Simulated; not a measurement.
# ZrNbB4: a trial structure relaxed, part 3 of 3

Where does this trial cell of ZrNbB4 go when cell and atoms are let free?

DFT PBE, scalar-relativistic, plane waves, PAW. Earlier steps stand in the parts before.

## 4. Spin check on a coarse mesh

File input.yaml:

```yaml
crystal:
  lattice:
    - [3.0625006823, 0.0, 0.0]
    - [-1.5312503412, 2.65220339, 0.0]
    - [0.0, 0.0, 7.8704739348]
  atoms:
    - { symbol: Zr, position: [0.3333333333, 0.6666666667, 0.5], spin: 1.0 }
    - { symbol: Nb, position: [0.0, 0.0, 0.0], spin: 1.0 }
    - { symbol: B, position: [0.3333333333, 0.6666666667, 0.2027311127] }
    - { symbol: B, position: [0.6666666667, 0.3333333333, 0.2324641975] }
    - { symbol: B, position: [0.6666666667, 0.3333333333, 0.7675358025] }
    - { symbol: B, position: [0.3333333333, 0.6666666667, 0.7972688873] }
basis:
  ecutwfc: 420
kpoints:
  mp_grid: { grid: [6, 6, 2] }
hamiltonian:
  xc: pbe
scf:
  occupations: { method: gaussian, width: 0.1 }
  lower_state_search: "off"
output:
  forces: true
  stress: true
  eigenvalues: true
  populations: true
magnetization:
  spin_polarized: true
```

On the command line:

```
$ dft run input.yaml --threads 1 --pin off --max-ram 2560MiB --backend cpu --events-out ev --progress --plain --runs-dir out
```

Output, cut to the lines that bear on the results:

```text
[...]
SCF converged after 15 iterations
Magnetization: 0.0000 μB (18.5000 up, 18.5000 down)
Absolute magnetization: 0.0000 μB (∫|ρ↑−ρ↓|, with the PAW one-centre terms)
Spin contamination: 0.0000 ħ² per cell (⟨S²⟩ above its minimum at these occupations)
[...]
        0.000000       0.000000       0.677457
  P = ⅓ Tr σ = -0.0878 GPa (-0.878 kbar)
--- Band table (eV; the first three rows and the last of 28) ---
[... band rows left out ...]
[...]
--- Löwdin populations: 6 sites ---
  site symbol       q [e]    m [muB]
     0     Zr     11.3993     0.0000
     1     Nb     12.2535     0.0000
     2      B      3.3687    -0.0000
     3      B      3.2666     0.0000
     4      B      3.2666     0.0000
     5      B      3.3687    -0.0000
  spilling = 0.002074 (of n_electrons = 37.000000)
```

Wall time 4.2 s (1 thread of AMD EPYC 9R45 (Zen 5), shared host); peak memory 0.38 GiB.

By site:

| atom | Löwdin electrons |
| --- | --- |
| Zr1 | 11.40 |
| Nb2 | 12.25 |
| B3 | 3.37 |
| B4 | 3.27 |
| B5 | 3.27 |
| B6 | 3.37 |

The same cell is solved with trial moments on Nb and Zr. The largest site moment that stays is 0.00 μB and the cell's total 0.00 μB. The workflow keeps spin only above 0.25 μB on a site, so the next run goes without spin.

## 5. Relaxation on the finer mesh

The end of the coarse run is made exact in the group found at a tolerance of 0.06 Å and reduced to its primitive cell.

File input.yaml:

```yaml
crystal:
  lattice:
    - [3.0625006823, 0.0, 0.0]
    - [-1.5312503412, 2.65220339, 0.0]
    - [0.0, 0.0, 7.8704739348]
  atoms:
    - { symbol: Zr, position: [0.3333333333, 0.6666666667, 0.5] }
    - { symbol: Nb, position: [0.0, 0.0, 0.0] }
    - { symbol: B, position: [0.3333333333, 0.6666666667, 0.2027311127] }
    - { symbol: B, position: [0.6666666667, 0.3333333333, 0.2324641975] }
    - { symbol: B, position: [0.6666666667, 0.3333333333, 0.7675358025] }
    - { symbol: B, position: [0.3333333333, 0.6666666667, 0.7972688873] }
basis:
  ecutwfc: 420
kpoints:
  mp_grid: { grid: [12, 12, 6] }
hamiltonian:
  xc: pbe
scf:
  occupations: { method: gaussian, width: 0.1 }
output:
  forces: true
  stress: true
  eigenvalues: true
relax:
  adjacent_minimum: "off"
  f_tol: 0.01
  max_steps: 80
  cell: { stress_tol: 0.05 }
```

On the command line:

```
$ dft run input.yaml --threads 1 --pin off --max-ram 2560MiB --backend cpu --events-out ev --progress --plain --runs-dir out
```

Output:

```text
Warning: RAYON_NUM_THREADS=1 ignored (pool sized by the plan → 1); use --threads N
Engine: dft, x86_64-unknown-linux-gnu
Pseudopotentials: kind: paw
Pseudopotential: Zr, paw, valence charge 12, recommended cutoff 420 eV (normal), Zr.paw
Pseudopotential: Nb, paw, valence charge 13, recommended cutoff 420 eV (normal), Nb.paw
Pseudopotential: B, paw, valence charge 3, recommended cutoff 420 eV (normal), B.paw
Functional definition: PBE
  parameter kappa = 0.804
  parameter beta = 0.06672455060314922
  exchange = pbe_x(kappa = kappa, mu = beta*pi^2/3)
  correlation = pbe_c(beta = beta)
Crystal: 6 atoms, lattice volume = 63.927 Å³
Basis set: ecut = 420 eV, 1239 PW (Γ), exchange–correlation on 48×48×108 points (8 copies of the dense FFT grid, shifted against one another)
Bands: 25, of which v1, the nominal top of the filled ones, is band 19 counted from 1 (18 counted from 0)
Symmetry: 12 space group operations
Space group: P-6m2 (ITA 187), of the structure as read, at distance tolerance 4.0e-5 Å
k-points: 76 of 864 (time reversal used)
Non-local potential: Zr, projectors of the file, l = 0: 3, l = 1: 2, l = 2: 2, l = 3: 2
Non-local potential: Nb, projectors of the file, l = 0: 3, l = 1: 2, l = 2: 2, l = 3: 1
Non-local potential: B, projectors of the file, l = 0: 2, l = 1: 2, l = 2: 1
PAW form: soft (Blöchl's): semilocal exchange-correlation on the pseudo side does not see the compensation charge
PAW one-centre angular grid: Zr, 590 points (default); XC on 64 Gauss nodes
PAW one-centre angular grid: Nb, 590 points (default); XC on 64 Gauss nodes
PAW one-centre angular grid: B, 110 points (default); XC on 64 Gauss nodes
Initial density: superposition of atomic densities (neutral atoms: chi_scale 0, normalization atom), corrected by the library's trained network
Initial wavefunctions: pseudopotential atomic-orbital guess
Functional: x = pbe(κ = 0.804, μ = 0.2195149727645171), c = pbe(β = 0.06672455060314922)
SCF iter   1: F=—  HF=-9362.189361 eV  |F-HF|=—  |Δ(HF+E_count)|=         —  Δρ=7.95e-3  dr2=2.61e-1  ethr=1.77e-3  ⟨swp⟩=5.2  Hψ=8779  notcnv=0
preconditioner: auto → Kerker (q_TF=auto, 2.491 Å⁻¹)  [metal: Δε(μ)=0.012 eV  Ē_g=7.356 eV  σ=0.100 eV  W_gap=0.07  n_scr=12 (ndim 8)  ℏωp=21.3 eV  f_vac=0.000  D(μ)=3.00/eV (n_scr^D=36)]
SCF iter   2: F=—  HF=-9362.179733 eV  |F-HF|=—  |Δ(HF+E_count)|=   9.63e-3  Δρ=4.45e-3  dr2=7.51e-2  ethr=7.06e-4  ⟨swp⟩=1.0  Hψ=2508  notcnv=0
SCF iter   3: F=—  HF=-9362.176377 eV  |F-HF|=—  |Δ(HF+E_count)|=   3.36e-3  Δρ=9.72e-4  dr2=7.46e-4  ethr=2.03e-4  ⟨swp⟩=1.0  Hψ=1804  notcnv=0
SCF iter   4: F=—  HF=-9362.176341 eV  |F-HF|=—  |Δ(HF+E_count)|=   3.68e-5  Δρ=1.83e-4  dr2=3.58e-5  ethr=2.02e-6  ⟨swp⟩=2.4  Hψ=2617  notcnv=0
SCF iter   5: F=—  HF=-9362.176360 eV  |F-HF|=—  |Δ(HF+E_count)|=   1.92e-5  Δρ=4.24e-5  dr2=2.48e-6  ethr=9.68e-8  ⟨swp⟩=1.5  Hψ=1971  notcnv=0
SCF iter   6: F=-9362.176360 eV  HF=-9362.176360 eV  |F-HF|=7.27e-9  |Δ(HF+E_count)|=   2.71e-7  Δρ=1.04e-5  dr2=9.34e-8  ethr=2.70e-10  ⟨swp⟩=8.5  Hψ=8347  notcnv=0
SCF 1 converged in 6 iterations: F = -9362.176360 eV  dr2 = 9.34e-8
relax step   1: F+E_penalty+E_count = -9362.17636020 eV  Δ(F+E_penalty+E_count) = +0.000e0 eV  max|allowed force component| = 5.115e-2 eV/Å  Δτ_max = 0.0000 Å  P = +0.430 GPa  Ω = 63.927 Å³  (6 SCF iters, dr2 threshold 1.00e-7 eV, accepted)
Crystal: 6 atoms, lattice volume = 64.093 Å³
Initial density: handed on by an earlier stage of this run
Initial wavefunctions: those handed on with the density
iter 1 solved again at ethr=8.01e-7 eV; its pass at ethr=3.10e-3 eV (dr2=2.96e-4 eV) is discarded
SCF iter   1: F=—  HF=-9362.176593 eV  |F-HF|=—  |Δ(HF+E_count)|=         —  Δρ=5.16e-4  dr2=2.89e-4  ethr=8.01e-7  ⟨swp⟩=2.9  Hψ=9829  notcnv=0
preconditioner: auto → Kerker (q_TF=auto, 2.490 Å⁻¹)  [metal: Δε(μ)=0.013 eV  Ē_g=7.326 eV  σ=0.100 eV  W_gap=0.07  n_scr=12 (ndim 8)  ℏωp=21.3 eV  f_vac=0.000  D(μ)=3.08/eV (n_scr^D=36)]
SCF iter   2: F=—  HF=-9362.176565 eV  |F-HF|=—  |Δ(HF+E_count)|=   2.76e-5  Δρ=2.91e-4  dr2=8.87e-5  ethr=7.82e-7  ⟨swp⟩=1.0  Hψ=1900  notcnv=0
SCF iter   3: F=—  HF=-9362.176544 eV  |F-HF|=—  |Δ(HF+E_count)|=   2.15e-5  Δρ=3.41e-5  dr2=9.27e-7  ethr=2.40e-7  ⟨swp⟩=2.0  Hψ=2434  notcnv=0
iter 4 did not close the SCF: its close was put off for the readings that it lacked (scf_convergence_deferred on its scf_iter line)
SCF iter   4: F=-9362.176543 eV  HF=-9362.176543 eV  |F-HF|=2.33e-9  |Δ(HF+E_count)|=   2.30e-7  Δρ=7.49e-6  dr2=3.56e-8  ethr=2.50e-9  ⟨swp⟩=2.0  Hψ=2602  notcnv=0
iter 5 did not close the SCF: its close was put off for the readings that it lacked (scf_convergence_deferred on its scf_iter line)
SCF iter   5: F=-9362.176543 eV  HF=-9362.176543 eV  |F-HF|=7.77e-10  |Δ(HF+E_count)|=   4.49e-9  Δρ=1.69e-6  dr2=3.16e-9  ethr=9.61e-11  ⟨swp⟩=2.4  Hψ=2697  notcnv=0
SCF iter   6: F=-9362.176543 eV  HF=-9362.176543 eV  |F-HF|=6.18e-11  |Δ(HF+E_count)|=  3.67e-10  Δρ=4.49e-7  dr2=2.06e-10  ethr=8.53e-12  ⟨swp⟩=1.7  Hψ=5527  notcnv=0
SCF 2 converged in 6 iterations: F = -9362.176543 eV  dr2 = 2.06e-10
relax step   2: F+E_penalty+E_count = -9362.17654338 eV  Δ(F+E_penalty+E_count) = -1.832e-4 eV  max|allowed force component| = 5.815e-3 eV/Å  Δτ_max = 0.0026 Å  P = -0.099 GPa  Ω = 64.093 Å³  energy of the carried Pulay correction = -1.801e-4 eV  (6 SCF iters, dr2 threshold 6.00e-7 eV, accepted)
Crystal: 6 atoms, lattice volume = 64.060 Å³
iter 1 solved again at ethr=7.32e-8 eV; its pass at ethr=3.10e-3 eV (dr2=2.71e-5 eV) is discarded
SCF iter   1: F=—  HF=-9362.176583 eV  |F-HF|=—  |Δ(HF+E_count)|=         —  Δρ=1.10e-4  dr2=2.66e-5  ethr=7.32e-8  ⟨swp⟩=1.3  Hψ=8426  notcnv=0
preconditioner: auto → Kerker (q_TF=auto, 2.490 Å⁻¹)  [metal: Δε(μ)=0.004 eV  Ē_g=7.331 eV  σ=0.100 eV  W_gap=0.02  n_scr=12 (ndim 8)  ℏωp=21.3 eV  f_vac=0.000  D(μ)=3.09/eV (n_scr^D=36)]
SCF iter   2: F=—  HF=-9362.176596 eV  |F-HF|=—  |Δ(HF+E_count)|=   1.32e-5  Δρ=6.35e-5  dr2=8.73e-6  ethr=7.20e-8  ⟨swp⟩=1.0  Hψ=1900  notcnv=0
iter 3 did not close the SCF: its close was put off for the readings that it lacked (scf_convergence_deferred on its scf_iter line)
SCF iter   3: F=-9362.176595 eV  HF=-9362.176595 eV  |F-HF|=1.71e-8  |Δ(HF+E_count)|=   1.15e-6  Δρ=7.07e-6  dr2=3.98e-8  ethr=2.36e-8  ⟨swp⟩=1.7  Hψ=2179  notcnv=0
iter 4 did not close the SCF: its close was put off for the readings that it lacked (scf_convergence_deferred on its scf_iter line)
SCF iter   4: F=-9362.176595 eV  HF=-9362.176595 eV  |F-HF|=2.91e-10  |Δ(HF+E_count)|=   6.52e-9  Δρ=1.43e-6  dr2=1.32e-9  ethr=1.08e-10  ⟨swp⟩=2.2  Hψ=2856  notcnv=0
iter 5 did not close the SCF: its close was put off for the readings that it lacked (scf_convergence_deferred on its scf_iter line)
SCF iter   5: F=-9362.176595 eV  HF=-9362.176595 eV  |F-HF|=4.37e-11  |Δ(HF+E_count)|=  1.35e-10  Δρ=3.52e-7  dr2=1.33e-10  ethr=3.56e-12  ⟨swp⟩=2.6  Hψ=2981  notcnv=0
SCF iter   6: F=-9362.176595 eV  HF=-9362.176595 eV  |F-HF|=5.46e-12  |Δ(HF+E_count)|=  1.09e-11  Δρ=8.67e-8  dr2=8.63e-12  ethr=1.00e-12  ⟨swp⟩=1.1  Hψ=4205  notcnv=0
SCF 3 converged in 6 iterations: F = -9362.176595 eV  dr2 = 8.63e-12
relax step   3: F+E_penalty+E_count = -9362.17659473 eV  Δ(F+E_penalty+E_count) = -5.135e-5 eV  max|allowed force component| = 8.263e-4 eV/Å  Δτ_max = 0.0007 Å  P = -0.003 GPa  Ω = 64.060 Å³  energy of the carried Pulay correction = -1.453e-4 eV  (6 SCF iters, dr2 threshold 4.43e-8 eV, accepted)
Initial wavefunctions: pseudopotential atomic-orbital guess (no wavefunctions were taken with the density)
iter 1 solved again at ethr=4.72e-8 eV; its pass at ethr=3.10e-3 eV (dr2=1.74e-5 eV) is discarded
SCF iter   1: F=—  HF=-9362.176722 eV  |F-HF|=—  |Δ(HF+E_count)|=         —  Δρ=5.35e-6  dr2=2.17e-9  ethr=4.72e-8  ⟨swp⟩=3.1  Hψ=14154  notcnv=0
eigensolver tolerance schedule: the retry pair's looser diagonalisation over-reported the residual by 8038.58 of it (diagonalisation noise at 0.14 of the residual, at the tolerance the schedule requests for it); recorded, not acted on — ethr = c·dr2/N_el stays at c = 1.0e-1
preconditioner: auto → Kerker (q_TF=auto, 2.490 Å⁻¹)  [metal: Δε(μ)=0.003 eV  Ē_g=7.330 eV  σ=0.100 eV  W_gap=0.02  n_scr=12 (ndim 8)  ℏωp=21.3 eV  f_vac=0.000  D(μ)=3.09/eV (n_scr^D=36)]
SCF iter   2: F=—  HF=-9362.176739 eV  |F-HF|=—  |Δ(HF+E_count)|=   1.64e-5  Δρ=2.86e-6  dr2=5.95e-10  ethr=5.87e-12  ⟨swp⟩=2.9  Hψ=3935  notcnv=0
iter 3 did not close the SCF: its close was put off for the readings that it lacked (scf_convergence_deferred on its scf_iter line)
SCF iter   3: F=-9362.176739 eV  HF=-9362.176739 eV  |F-HF|=2.18e-11  |Δ(HF+E_count)|=   2.62e-9  Δρ=3.30e-7  dr2=1.49e-11  ethr=1.61e-12  ⟨swp⟩=2.0  Hψ=2674  notcnv=0
iter 4 did not close the SCF: its close was put off for the readings that it lacked (scf_convergence_deferred on its scf_iter line)
SCF iter   4: F=-9362.176739 eV  HF=-9362.176739 eV  |F-HF|=0.00e0  |Δ(HF+E_count)|=  2.55e-11  Δρ=9.10e-8  dr2=1.94e-12  ethr=1.00e-12  ⟨swp⟩=1.0  Hψ=1900  notcnv=0
iter 5 did not close the SCF: its close was put off for the readings that it lacked (scf_convergence_deferred on its scf_iter line)
SCF iter   5: F=-9362.176739 eV  HF=-9362.176739 eV  |F-HF|=1.82e-12  |Δ(HF+E_count)|=    0.00e0  Δρ=8.55e-9  dr2=3.62e-14  ethr=1.00e-12  ⟨swp⟩=1.0  Hψ=1900  notcnv=0
iter 6 did not close the SCF: its close was put off for the readings that it lacked (scf_convergence_deferred on its scf_iter line)
SCF iter   6: F=-9362.176739 eV  HF=-9362.176739 eV  |F-HF|=0.00e0  |Δ(HF+E_count)|=  1.82e-12  Δρ=1.28e-9  dr2=1.74e-15  ethr=1.00e-12  ⟨swp⟩=1.0  Hψ=1900  notcnv=0
SCF iter   7: F=-9362.176739 eV  HF=-9362.176739 eV  |F-HF|=3.64e-12  |Δ(HF+E_count)|=  1.82e-12  Δρ=4.51e-10  dr2=9.84e-17  ethr=1.00e-12  ⟨swp⟩=1.6  Hψ=4773  notcnv=0
SCF 4 converged in 7 iterations: F = -9362.176739 eV  dr2 = 9.84e-17
relax step   4: F+E_penalty+E_count = -9362.17673888 eV  Δ(F+E_penalty+E_count) = -1.441e-4 eV  max|allowed force component| = 8.369e-4 eV/Å  Δτ_max = 0.0000 Å  P = -0.001 GPa  Ω = 64.060 Å³  stress off target by 1.04e-2 GPa  SCF on the basis re-selected at this cell (its energy is not comparable with the rows above)  (7 SCF iters)
basis re-selected at this cell: Δ(F+E_penalty+E_count) = -1.441e-4 eV, ΔP = +0.003 GPa vs the last step (what re-selecting the basis moved, of the pressure what is left beyond the Pulay correction that the steps carried, after the strain that the cell walked since its last selection, with what the two solves' SCF thresholds leave and, on support functions, any second-order correction that the steps lacked; it is no measure of the basis error at this ecutwfc). This SCF's stress stands 1.04e-2 GPa from its target on what of the cell is left free (relax.cell.stress_tol is 5.00e-2 GPa) and its largest allowed force component is 8.37e-4 eV/Å (relax.f_tol is 1.00e-2 eV/Å): within both
SCF converged after 7 iterations
Free energy (F): -9362.176739 eV
Harris-Foulkes:  -9362.176739 eV  (|F-HF|=3.64e-12)
Internal energy: -9362.161302 eV  (E = F + TS)
E sigma→0 (E₀):  -9362.169021 eV
Entropy (-TS):   -0.015437 eV (-2.573 meV/atom)
Fermi energy:    14.839997 eV
--- Per-component energies (eV) ---
  E_band       = -107.615765
  E_kinetic    = 926.953790
  E_local      = -1527.114449  (includes V_loc(G=0)·N_el)
  E_nonlocal   = 243.784520
  E_hartree    = 503.564736
  E_xc         = -468.532740
  E_vxc        = -560.321550  (∫ρ·V_xc dr)
  E_paw        = -6341.444869  (= ΣΔE_a)
  E_vpaw       = -198.047569  (= ΣTr[D̂ρ^β])
  E_aug_tail   = 0.000020  (compensation charges beyond the density's cutoff)
  E_ewald      = -2699.372311
  E_smearing   = -0.015437  (= −TS)
  E_closure    = 0.000000  (closes the sum)
  Σ components = -9362.176739   (vs F -9362.176739, Δ=0.00e0)
--- Forces (eV/Å), atoms counted from 1 ---
  atom   1  Zr     0.00000000    -0.00000000     0.00000000
  atom   2  Nb     0.00000000     0.00000000    -0.00000000
  atom   3  B     -0.00000000     0.00000000    -0.00021933
  atom   4  B     -0.00000000    -0.00000000    -0.00083693
  atom   5  B     -0.00000000    -0.00000000     0.00083693
  atom   6  B     -0.00000000     0.00000000     0.00021933
  max |Σ_I F_I| component: 3.58e-16 eV/Å
--- Stress (GPa, compression-positive) ---
        0.004000       0.000000      -0.000000
        0.000000       0.004000       0.000000
       -0.000000       0.000000      -0.010387
  P = ⅓ Tr σ = -0.0008 GPa (-0.008 kbar)
--- Band table (eV; the first three rows and the last of 76) ---
  k-point 0: bands = ["-40.4703", "-33.7682", "-16.7244", "-16.1781", "-16.1781", "-11.9640", "-11.2787", "-11.2787", "2.1791", "3.8143", "7.7511", "11.4897", "11.9054", "12.5075", "12.5075", "13.6723", "14.3258", "14.3258", "15.3442", "15.3442", "15.8031", "15.8031", "17.4545", "17.4545", "19.2100"]
  k-point 1: bands = ["-40.4703", "-33.7682", "-16.7244", "-16.1781", "-16.1781", "-11.9642", "-11.2787", "-11.2787", "2.2418", "3.6861", "7.9470", "11.0241", "12.1926", "12.4943", "12.4943", "13.7381", "14.3742", "14.3742", "15.2845", "15.2845", "15.9151", "15.9151", "17.2662", "17.2662", "19.3099"]
  k-point 2: bands = ["-40.4703", "-33.7682", "-16.7243", "-16.1781", "-16.1781", "-11.9647", "-11.2787", "-11.2787", "2.4032", "3.4054", "8.4170", "10.3512", "12.4159", "12.4691", "12.4691", "13.8723", "14.4726", "14.4726", "15.2089", "15.2089", "16.1446", "16.1446", "16.8844", "16.8844", "19.4441"]
  k-point 75: bands = ["-40.3582", "-33.5865", "-16.7338", "-16.7168", "-16.5441", "-12.0652", "-12.0552", "-11.7304", "6.5339", "6.6592", "7.1470", "7.4968", "8.3136", "9.6718", "12.0475", "12.3109", "12.5842", "12.5863", "15.3538", "15.4260", "16.3956", "17.2480", "17.6229", "19.7913", "19.8639"]
--- Relaxed structure (3 steps of the walk, 3 accepted, 1 SCFs on fresh bases) ---
  F+E_penalty+E_count = -9362.17673888 eV   max|allowed force component| = 8.369e-4 eV/Å   (the final SCF, on the basis selected at the relaxed cell)
  cell:  # Å, volume = 64.0605 Å³
    - [3.065355797906168, 2.8894348771442785e-11, -6.177042372678096e-31]
    - [-1.5326778989781074, 2.6546759926102124, -5.671560130378331e-20]
    - [-1.0109169255593209e-33, -1.6830483794914966e-19, 7.872232161459241]
  atoms:
    - { symbol: Zr, position: [0.33333333333333337, 0.6666666666666667, 0.5000000000000001] }
    - { symbol: Nb, position: [-1.850371707681668e-17, -3.392348130790115e-17, 5.739818325358635e-22] }
    - { symbol: B, position: [0.33333333333333337, 0.6666666666666667, 0.20304887182342457] }
    - { symbol: B, position: [0.6666666666666667, 0.33333333333333337, 0.2322377416016221] }
    - { symbol: B, position: [0.6666666666666667, 0.33333333333333337, 0.7677622583983781] }
    - { symbol: B, position: [0.33333333333333337, 0.6666666666666667, 0.7969511281765757] }
```

Run time: 19 s. Hardware: 1 thread of AMD EPYC 9R45 (Zen 5), shared host; peak memory 0.45 GiB.

Step by step:

| step | E - E(step 1) (eV/cell) | largest force component (eV/Å) | pressure (GPa) | volume (Å³) |
| --- | --- | --- | --- | --- |
| 1 | 0.0000 | 0.0511 | 0.43 | 63.93 |
| 2 | -0.0002 | 0.0058 | -0.10 | 64.09 |
| 3 | -0.0002 | 0.0008 | 0.00 | 64.06 |
| 4 | -0.0004 | 0.0008 | 0.00 | 64.06 |

Step 1 is the start. Step 4 repeats the geometry before it on a plane-wave basis chosen anew for that cell, so its energy need not be comparable with the rows above.

|  | before | after | change |
| --- | --- | --- | --- |
| a (Å) | 3.063 | 3.065 | +0.1 % |
| b (Å) | 3.063 | 3.065 | +0.1 % |
| c (Å) | 7.870 | 7.872 | 0.0 % |
| volume (Å³/atom) | 10.65 | 10.68 | +0.2 % |
| shortest distance (Å) | 1.784 | 1.785 | +0.1 % |
| space group (0.01 Å) | P-6m2 | P-6m2 | same |

Forces and stress were held to the start's 12 operations: a distortion of lower symmetry was not tested.

## 6. Changing settings: dispersion d3bjatm

File input.yaml:

```yaml
crystal:
  lattice:
    - [3.0653557979, 0.0, 0.0]
    - [-1.532677899, 2.6546759926, 0.0]
    - [0.0, 0.0, 7.8722321615]
  atoms:
    - { symbol: Zr, position: [0.3333333333, 0.6666666667, 0.5] }
    - { symbol: Nb, position: [0.0, 0.0, 0.0] }
    - { symbol: B, position: [0.3333333333, 0.6666666667, 0.2030488718] }
    - { symbol: B, position: [0.6666666667, 0.3333333333, 0.2322377416] }
    - { symbol: B, position: [0.6666666667, 0.3333333333, 0.7677622584] }
    - { symbol: B, position: [0.3333333333, 0.6666666667, 0.7969511282] }
basis:
  ecutwfc: 420
kpoints:
  mp_grid: { grid: [12, 12, 6] }
hamiltonian:
  xc: pbe
  dispersion: d3bjatm
scf:
  occupations: { method: gaussian, width: 0.1 }
output:
  forces: true
  eigenvalues: true
  stress: true
```

On the command line:

```
$ dft run input.yaml --threads 1 --pin off --max-ram 2560MiB --backend cpu --events-out ev --progress --plain --runs-dir out
```

Output, cut to the lines that bear on the results:

```text
Warning: RAYON_NUM_THREADS=1 ignored (pool sized by the plan → 1); use --threads N
[...]
Pseudopotentials: kind: paw
Pseudopotential: Zr, paw, valence charge 12, recommended cutoff 420 eV (normal), Zr.paw
Pseudopotential: Nb, paw, valence charge 13, recommended cutoff 420 eV (normal), Nb.paw
Pseudopotential: B, paw, valence charge 3, recommended cutoff 420 eV (normal), B.paw
Functional definition: PBE
[...]
Crystal: 6 atoms, lattice volume = 64.060 Å³
[...]
  atom   3  B      0.00000000     0.00000000    -0.01690737
  atom   4  B     -0.00000000    -0.00000000    -0.01821469
  atom   5  B     -0.00000000    -0.00000000     0.01821469
  atom   6  B      0.00000000     0.00000000     0.01690737
[...]
--- Stress (GPa, compression-positive) ---
       -4.880592      -0.000000       0.000000
        0.000000      -4.880592       0.000000
        0.000000       0.000000      -4.568509
  P = ⅓ Tr σ = -4.7766 GPa (-47.766 kbar)
--- Band table (eV; the first three rows and the last of 76) ---
[... band rows left out ...]
[...]
```

Run time: 4.4 s. Hardware: 1 thread of AMD EPYC 9R45 (Zen 5), shared host; peak memory 0.42 GiB.

| run | ending | energy change | pressure (GPa) | gap (eV) | force (eV/Å) | cycles | time |
| --- | --- | --- | --- | --- | --- | --- | --- |
| step 5 | converged | 0 | 0.0 | 0.00 | 0.00 | - | 19 s |
| variant | converged | -349.4 meV/atom (offset of the dispersion model) | -4.8 | 0.00 | 0.02 | 6 | 4.4 s |

Changing the dispersion term moves the energy by -349.4 meV/atom, and the pressure goes from 0.0 to -4.8 GPa. The dispersion term adds attraction between atoms and pulls the pressure down.

## 7. Summary of results

This closing draws on all 3 parts. Changes of volume or cell count from the first structure of part 1.

| quantity | value |
| --- | --- |
| symmetry at the end (tolerance 0.05 Å) | space group P-6m2 (No. 187) |
| conventional cell | a = 3.065 Å, b = 3.065 Å, c = 7.872 Å, α = 90.00°, β = 90.00°, γ = 120.00° |
| volume | 10.68 Å³/atom |
| energy over the elements | -0.40 eV/atom |
| gap on the mesh | none (metal) |

**Reading.** The symmetry goes from space group P3m1 (No. 156) to space group P-6m2 (No. 187), and the volume per atom shrinks by 5.6 % from the first guess. A negative formation energy is needed for stability but isn't enough; other structures and compounds were not set against it here. No finished test with a distortion of lower symmetry is shown, so the end may be a saddle point. Other magnetic orders were not searched.
